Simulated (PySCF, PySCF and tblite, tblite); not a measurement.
# C5H9NOS: a path driven as rotation about a bond, and NMR exchange

Aim: the barrier and rate of rotation about a bond in C5H9NOS (`C[C@@H]1CS[C@H]1C(N)=O`), and what it does to NMR lines.

Programs: PySCF 2.14.0 with density-fitted response routines of our own, and tblite 0.8.0. All values are computed, except where a source is named. Atoms count from 0 throughout.

### Step 1. The starting structure

17 atoms, charge 0, multiplicity 1; geometry from: force field or distance geometry start.

Bonds of the start (Å): C0–C1 1.52, C0–H10 1.10, C0–H8 1.10, C0–H9 1.09, C1–C2 1.54, C1–C4 1.57, C1–H11 1.10, C2–H12 1.10, C2–H13 1.10, C2–S3 1.82, C4–C5 1.55, C4–H14 1.09, C5–N6 1.38, C5–O7 1.24, N6–H15 1.01, N6–H16 1.01, S3–C4 1.87.

### Step 2. GFN2-xTB relaxation, start minimum

The job: settings as JSON, then the geometry in Å.

```
{"job": {"xc": "GFN2-xTB", "basis": "xTB", "kind": "relax"}, "charge": 0, "multiplicity": 1}
C     -1.535100     0.416000     1.333300
C     -0.677000     0.559400     0.086600
C     -1.402800     0.353900    -1.253200
S      0.123500    -0.287700    -2.000000
C      0.292200    -0.648100    -0.171900
C      1.738400    -0.532500     0.387500
N      2.763600    -0.517500    -0.530000
O      2.032200    -0.452800     1.592400
H     -2.089500    -0.530700     1.337400
H     -0.936700     0.456200     2.245900
H     -2.274400     1.233300     1.382000
H     -0.144600     1.516200     0.141400
H     -1.794900     1.282000    -1.695500
H     -2.220700    -0.377400    -1.237700
H     -0.150700    -1.612200     0.072600
H      3.704400    -0.374000    -0.184700
H      2.565000    -0.472200    -1.515900
```

The run is started by

```
OMP_NUM_THREADS=1 python ens_run.py task.json out
```

One launch serves the whole session.

The program printed:

```text
step      E/eV     max force
  0    -694.25547    2.408
  1    -694.37310    2.084
  2    -694.43349    0.798
  3    -694.47256    0.561
  4    -694.49665    0.316
  5    -694.50586    0.239
  6    -694.51586    0.248
  7    -694.52252    0.217
  8    -694.52758    0.166
  9    -694.53083    0.115
 10    -694.53351    0.118
 11    -694.53601    0.123
 12    -694.53864    0.117
 13    -694.54133    0.118
 14    -694.54422    0.126
 15    -694.54711    0.134
 16    -694.54968    0.127
 17    -694.55179    0.102
 18    -694.55362    0.087
 19    -694.55532    0.097
 20    -694.55699    0.110
 21    -694.55872    0.098
 22    -694.56060    0.095
 23    -694.56261    0.114
 24    -694.56448    0.105
 25    -694.56605    0.090
 26    -694.56732    0.087
 27    -694.56829    0.074
 28    -694.56901    0.073
 29    -694.56966    0.069
 30    -694.57035    0.065
 31    -694.57100    0.058
 32    -694.57152    0.052
 33    -694.57194    0.052
 34    -694.57242    0.064
 35    -694.57305    0.079
 36    -694.57373    0.087
 37    -694.57436    0.069
 38    -694.57498    0.059
 39    -694.57573    0.073
 40    -694.57666    0.078
 41    -694.57766    0.096
 42    -694.57858    0.071
 43    -694.57934    0.054
 44    -694.57996    0.053
 45    -694.58044    0.057
 46    -694.58078    0.050
 47    -694.58106    0.043
 48    -694.58129    0.051
 49    -694.58155    0.042
 50    -694.58177    0.031
 51    -694.58195    0.033
 52    -694.58220    0.041
 53    -694.58259    0.051
 54    -694.58310    0.054
 55    -694.58363    0.056
 56    -694.58406    0.045
 57    -694.58438    0.042
 58    -694.58467    0.049
 59    -694.58489    0.033
 60    -694.58503    0.024
 61    -694.58512    0.022
 62    -694.58521    0.022
 63    -694.58530    0.024
 64    -694.58538    0.017
 65    -694.58544    0.017
 66    -694.58549    0.021
 67    -694.58556    0.026
 68    -694.58564    0.022
 69    -694.58573    0.022
 70    -694.58577    0.024
 71    -694.58583    0.020
 72    -694.58591    0.019
 73    -694.58603    0.022
 74    -694.58609    0.018
 75    -694.58613    0.013
 76    -694.58616    0.011
 77    -694.58620    0.014
 78    -694.58625    0.018
 79    -694.58630    0.017
 80    -694.58636    0.023
 81    -694.58644    0.028
 82    -694.58657    0.030
 83    -694.58674    0.034
 84    -694.58693    0.036
 85    -694.58707    0.028
 86    -694.58717    0.018
 87    -694.58724    0.017
 88    -694.58729    0.016
 89    -694.58732    0.010
 90    -694.58734    0.009
 91    -694.58736    0.012
 92    -694.58738    0.011
 93    -694.58740    0.009
 94    -694.58741    0.009
 95    -694.58743    0.010
 96    -694.58745    0.011
 97    -694.58748    0.014
 98    -694.58752    0.014
 99    -694.58755    0.016
100    -694.58759    0.015
101    -694.58763    0.017
102    -694.58767    0.022
103    -694.58772    0.022
104    -694.58778    0.023
105    -694.58787    0.028
106    -694.58798    0.031
107    -694.58816    0.045
108    -694.58843    0.049
109    -694.58875    0.052
110    -694.58909    0.052
111    -694.58916    0.147
112    -694.58954    0.040
113    -694.58973    0.044
114    -694.59008    0.040
115    -694.59030    0.056
116    -694.59056    0.036
117    -694.59077    0.047
118    -694.59101    0.035
119    -694.59119    0.062
120    -694.59140    0.031
121    -694.59155    0.023
122    -694.59166    0.020
123    -694.59173    0.019
124    -694.59179    0.016
125    -694.59183    0.025
126    -694.59188    0.019
127    -694.59191    0.012
128    -694.59192    0.010
129    -694.59193    0.007
130    -694.59193    0.007
131    -694.59194    0.004
132    -694.59194    0.003
```

Gain 0.336 eV; displacement 0.34 Å root mean square.

### Step 3. Relaxed scan, rotation

The job: settings as JSON, then the geometry in Å.

```
{"job": {"xc": "GFN2-xTB", "basis": "xTB", "coordinate": [["t", [4, 5, 6, 15], 0.25], ["t", [4, 5, 6, 16], 0.25], ["t", [7, 5, 6, 15], 0.25], ["t", [7, 5, 6, 16], 0.25]], "kind": "drive"}, "charge": 0, "multiplicity": 1}
C     -1.542086     0.408801     1.296589
C     -0.600724     0.450861     0.107959
C     -1.259335     0.359750    -1.271847
S     -0.054346    -0.884246    -1.862455
C      0.286993    -0.801232    -0.058592
C      1.722951    -0.601782     0.387631
N      2.549870    -0.122374    -0.560531
O      2.053174    -0.799800     1.535567
H     -2.196671    -0.458557     1.237546
H     -0.966462     0.347212     2.217051
H     -2.155183     1.306989     1.325264
H      0.030085     1.342492     0.171093
H     -1.256266     1.267374    -1.870012
H     -2.258907    -0.070848    -1.250585
H     -0.127484    -1.675370     0.446357
H      3.523017     0.008651    -0.341738
H      2.244373    -0.065892    -1.519207
```

The program printed:

```text
point  coordinate     E/eV
  0     11.900     -694.54372
  1     26.300     -694.41112
  2     41.200     -694.27227
  3     56.300     -694.10889
  4     71.800     -693.95921
  5     87.700     -693.89263
  6    103.500     -693.93529
  7    119.100     -694.05305
  8    134.300     -694.21396
  9    149.100     -694.37371
 10    163.800     -694.50874
 11    178.000     -694.57275
```

The highest point is number 5, 15.0 kcal/mol above the first.

### Step 4. Nudged elastic band, leg 1

The job, as its differences from that of step 3:

```diff
@@ -1,2 +1,2 @@
-{"job": {"xc": "GFN2-xTB", "basis": "xTB", "coordinate": [["t", [4, 5, 6, 15], 0.25], ["t", [4, 5, 6, 16], 0.25], ["t", [7, 5, 6, 15], 0.25], ["t", [7, 5, 6, 16], 0.25]], "kind": "drive"}, "charge": 0, "multiplicity": 1}
+{"job": {"xc": "GFN2-xTB", "basis": "xTB", "kind": "neb"}, "charge": 0, "multiplicity": 1}
 C     -1.542086     0.408801     1.296589
```

The program printed:

```text
image   E - E0 / eV
  0       0.0000
  1       0.0106
  2       0.0145
  3       0.1669
  4       0.6942
  5       0.0726
  6       0.0080
```

The highest point is number 4, 16.0 kcal/mol above the first.

### Step 5. Saddle search, leg 1

The job: settings as JSON, then the geometry in Å.

```
{"job": {"xc": "GFN2-xTB", "basis": "xTB", "kind": "saddle"}, "charge": 0, "multiplicity": 1}
C     -1.646821     0.090606     1.356818
C     -0.732454     0.533693     0.228901
C     -1.410693     0.617701    -1.144243
S     -0.181559    -0.485589    -1.935247
C      0.340404    -0.490148    -0.163830
C      1.764630    -0.024179    -0.089042
N      2.674537    -1.070431    -0.430511
O      2.092230     1.099983     0.182552
H     -2.123306    -0.857654     1.115405
H     -1.080227    -0.028618     2.277496
H     -2.421743     0.835973     1.521638
H     -0.249404     1.479485     0.491600
H     -1.428961     1.603568    -1.601820
H     -2.402363     0.170923    -1.177281
H      0.236359    -1.489800     0.256826
H      3.329880    -1.210428     0.334473
H      3.239490    -0.775086    -1.223735
```

The program printed:

```text
step      E/eV     max force
  0    -693.89776   0.0199
  1    -693.89906   0.1696
  2    -693.89890   0.0285
  3    -693.89936   0.0114
  4    -693.89964   0.0881
  5    -693.89955   0.0091
  6    -693.89972   0.0139
  7    -693.89980   0.0327
  8    -693.89976   0.0085
  9    -693.89981   0.0088
 10    -693.89985   0.0045
 11    -693.89991   0.0046
 12    -693.89999   0.0141
 13    -693.90010   0.0154
 14    -693.90024   0.0181
 15    -693.90039   0.0154
 16    -693.90065   0.0203
 17    -693.90089   0.0342
 18    -693.90118   0.0301
 19    -693.90140   0.0705
 20    -693.90137   0.0094
 21    -693.90156   0.0168
 22    -693.90168   0.0221
 23    -693.90175   0.0199
 24    -693.90176   0.0022
lowest wavenumbers (cm-1): -454.5 33.7 61.7 131.9 162.2 235.4
```

Point group C1; 1 imaginary mode, 454i cm⁻¹, carried by H15, H16. It was not shown to link both ends.

### Step 6. Saddle search, leg 1

The job: settings as JSON, then the geometry in Å.

```
{"job": {"xc": "GFN2-xTB", "basis": "xTB", "kind": "saddle"}, "charge": 0, "multiplicity": 1}
C     -1.670860     0.076994     1.350712
C     -0.743406     0.518617     0.232268
C     -1.398645     0.576052    -1.153987
S     -0.148283    -0.528065    -1.909848
C      0.351221    -0.492829    -0.132996
C      1.769300    -0.007992    -0.038263
N      2.692080    -1.002868    -0.482636
O      2.083060     1.095003     0.322020
H     -2.143607    -0.873210     1.108028
H     -1.112508    -0.037367     2.277167
H     -2.446779     0.824376     1.502528
H     -0.278149     1.473705     0.493458
H     -1.421743     1.553770    -1.628664
H     -2.385273     0.120493    -1.199104
H      0.256005    -1.488275     0.300312
H      3.389216    -1.169216     0.239200
H      3.208371    -0.639188    -1.280197
```

The program printed:

```text
step      E/eV     max force
  0    -693.89263   0.0475
  1    -693.89524   0.1637
  2    -693.89375   0.0266
  3    -693.89610   0.0422
  4    -693.89751   0.0753
  5    -693.89852   0.1432
  6    -693.89804   0.0409
  7    -693.89859   0.0451
  8    -693.89903   0.0521
  9    -693.89938   0.0524
 10    -693.89963   0.0530
 11    -693.89980   0.0337
 12    -693.89991   0.0384
 13    -693.90004   0.0260
 14    -693.90021   0.0653
 15    -693.90017   0.0124
 16    -693.90031   0.0119
 17    -693.90052   0.0280
 18    -693.90077   0.0311
 19    -693.90105   0.0352
 20    -693.90133   0.0320
 21    -693.90162   0.0478
 22    -693.90172   0.0099
 23    -693.90173   0.0511
 24    -693.90176   0.0244
 25    -693.90176   0.0224
 26    -693.90176   0.0010
lowest wavenumbers (cm-1): -454.5 34.4 61.7 132.1 162.0 235.5
```

Point group C1; 1 imaginary mode, 454i cm⁻¹, carried by H15, H16. It was not shown to link both ends.

### Step 7. Saddle search, other pyramid

The job: settings as JSON, then the geometry in Å.

```
{"job": {"xc": "GFN2-xTB", "basis": "xTB", "kind": "saddle"}, "charge": 0, "multiplicity": 1}
C     -1.744708    -0.000251     1.320335
C     -0.720713     0.522719     0.328272
C     -1.280138     0.684178    -1.090677
S     -0.349207    -0.759272    -1.725725
C      0.346046    -0.519233    -0.032782
C      1.733088     0.017209    -0.229860
N      2.683302    -1.033134    -0.417621
O      2.000845     1.189253    -0.268490
H     -2.194118    -0.920077     0.951027
H     -1.273536    -0.203335     2.279494
H     -2.531603     0.735558     1.470405
H     -0.264099     1.443084     0.703830
H     -0.967345     1.594952    -1.596397
H     -2.354874     0.549312    -1.184624
H      0.353746    -1.446872     0.536532
H      2.384887    -1.614241    -1.197382
H      2.672590    -1.645317     0.395234
```

The program printed:

```text
step      E/eV     max force
  0    -693.74345   0.6991
  1    -693.77668   0.3043
  2    -693.78630   0.1218
  3    -693.78757   0.2225
  4    -693.78762   0.0257
  5    -693.78862   0.0852
  6    -693.78805   0.0144
  7    -693.78856   0.0307
  8    -693.78904   0.0358
  9    -693.78948   0.0357
 10    -693.78999   0.0536
 11    -693.79045   0.0401
 12    -693.79088   0.0995
 13    -693.79067   0.0175
 14    -693.79095   0.0322
 15    -693.79120   0.0387
 16    -693.79143   0.0249
 17    -693.79167   0.0607
 18    -693.79154   0.0102
 19    -693.79169   0.0189
 20    -693.79183   0.0241
 21    -693.79196   0.0147
 22    -693.79212   0.0366
 23    -693.79203   0.0061
 24    -693.79212   0.0116
 25    -693.79221   0.0149
 26    -693.79230   0.0093
 27    -693.79241   0.0226
 28    -693.79252   0.0262
 29    -693.79263   0.0241
 30    -693.79275   0.0467
 31    -693.79289   0.0332
 32    -693.79297   0.0802
 33    -693.79296   0.0163
 34    -693.79305   0.0272
 35    -693.79312   0.0296
 36    -693.79319   0.0206
 37    -693.79322   0.0516
 38    -693.79322   0.0088
 39    -693.79325   0.0177
 40    -693.79327   0.0214
 41    -693.79329   0.0092
 42    -693.79329   0.0059
 43    -693.79329   0.0024
lowest wavenumbers (cm-1): -456.8 17.0 30.8 148.2 186.6 228.3
```

Point group C1; 1 imaginary mode, 457i cm⁻¹, carried by H16, H15. It was not shown to link both ends.

### Step 8. Shieldings, start: CAM-B3LYP/pcSseg-1

The job: settings as JSON, then the geometry in Å.

```
{"job": {"kind": "nmr", "xc": "CAM-B3LYP", "basis": "pcSseg-1", "pop": false}, "charge": 0, "multiplicity": 1}
C     -1.542086     0.408801     1.296589
C     -0.600724     0.450861     0.107959
C     -1.259335     0.359750    -1.271847
S     -0.054346    -0.884246    -1.862455
C      0.286993    -0.801232    -0.058592
C      1.722951    -0.601782     0.387631
N      2.549870    -0.122374    -0.560531
O      2.053174    -0.799800     1.535567
H     -2.196671    -0.458557     1.237546
H     -0.966462     0.347212     2.217051
H     -2.155183     1.306989     1.325264
H      0.030085     1.342492     0.171093
H     -1.256266     1.267374    -1.870012
H     -2.258907    -0.070848    -1.250585
H     -0.127484    -1.675370     0.446357
H      3.523017     0.008651    -0.341738
H      2.244373    -0.065892    -1.519207
```

The program printed:

```text
coarse grid: 14784 points
cycle   1  E = -723.6834178703  dE =  1.490e+00  |g| = 8.941e-01  |ddm| = 3.747e+00
cycle   2  E = -723.4197682892  dE =  2.636e-01  |g| = 1.527e+00  |ddm| = 2.076e+00
cycle   3  E = -723.8428430741  dE = -4.231e-01  |g| = 1.267e-01  |ddm| = 1.401e+00
cycle   4  E = -723.8455591736  dE = -2.716e-03  |g| = 6.503e-02  |ddm| = 1.312e-01
cycle   5  E = -723.8463696644  dE = -8.105e-04  |g| = 1.172e-02  |ddm| = 4.750e-02
cycle   6  E = -723.8464026335  dE = -3.297e-05  |g| = 4.190e-03  |ddm| = 1.472e-02
cycle   7  E = -723.8464072496  dE = -4.616e-06  |g| = 1.279e-03  |ddm| = 5.924e-03
final grid: 138336 points
cycle   8  E = -723.9202220838  dE = -3.314e-05  |g| = 5.497e-03  |ddm| = 1.834e-02
cycle   9  E = -723.9202186895  dE =  3.394e-06  |g| = 7.109e-03  |ddm| = 9.061e-03
cycle  10  E = -723.9202287290  dE = -1.004e-05  |g| = 1.085e-03  |ddm| = 5.576e-03
cycle  11  E = -723.9202289323  dE = -2.033e-07  |g| = 2.571e-04  |ddm| = 8.902e-04
cycle  12  E = -723.9202289466  dE = -1.435e-08  |g| = 8.707e-05  |ddm| = 3.551e-04
cycle  13  E = -723.9202289485  dE = -1.860e-09  |g| = 2.119e-05  |ddm| = 1.221e-04
cycle  14  E = -723.9202289487  dE = -1.555e-10  |g| = 8.171e-06  |ddm| = 3.745e-05
converged SCF energy = -723.9202289487

GIAO shielding tensors (ppm)
atom      isotropic    diamagn.    paramagn.     s11        s22        s33       span
  0 C      160.490     244.871     -84.381    148.498    149.283    183.688     35.190
  1 C      141.556     246.090    -104.534    118.834    143.244    162.590     43.756
  2 C      151.462     251.677    -100.215    135.690    140.594    178.103     42.413
  3 S      501.692    1057.322    -555.630    262.201    401.990    840.886    578.685
  4 C      129.768     251.878    -122.110    115.830    126.975    146.499     30.670
  5 C        6.917     246.427    -239.510    -84.738      9.077     96.412    181.150
  6 N      153.594     322.258    -168.665     59.845    171.003    229.934    170.089
  7 O      -78.966     401.177    -480.143   -378.858   -197.912    339.871    718.730
  8 H       30.554      30.288       0.266     27.057     29.471     35.133      8.076
  9 H       30.246      29.811       0.435     25.494     28.594     36.649     11.155
 10 H       30.723      28.871       1.852     26.384     27.864     37.919     11.535
 11 H       28.776      32.299      -3.523     26.293     29.318     30.717      4.424
 12 H       28.799      30.583      -1.784     24.580     26.767     35.049     10.468
 13 H       28.747      31.151      -2.403     25.671     27.101     33.470      7.799
 14 H       28.119      32.454      -4.335     25.241     27.663     31.451      6.210
 15 H       27.280      29.080      -1.800     22.892     23.528     35.420     12.528
 16 H       24.728      33.111      -8.382     16.817     27.964     29.404     12.587
```

Run time: 56 s. Hardware: 1 thread of Arm Neoverse N1, shared host; peak memory 0.98 GiB.

In short: HOMO -8.09 eV, LUMO 1.15 eV; dipole 3.02 D.

(Continued in part 2 of 2.)
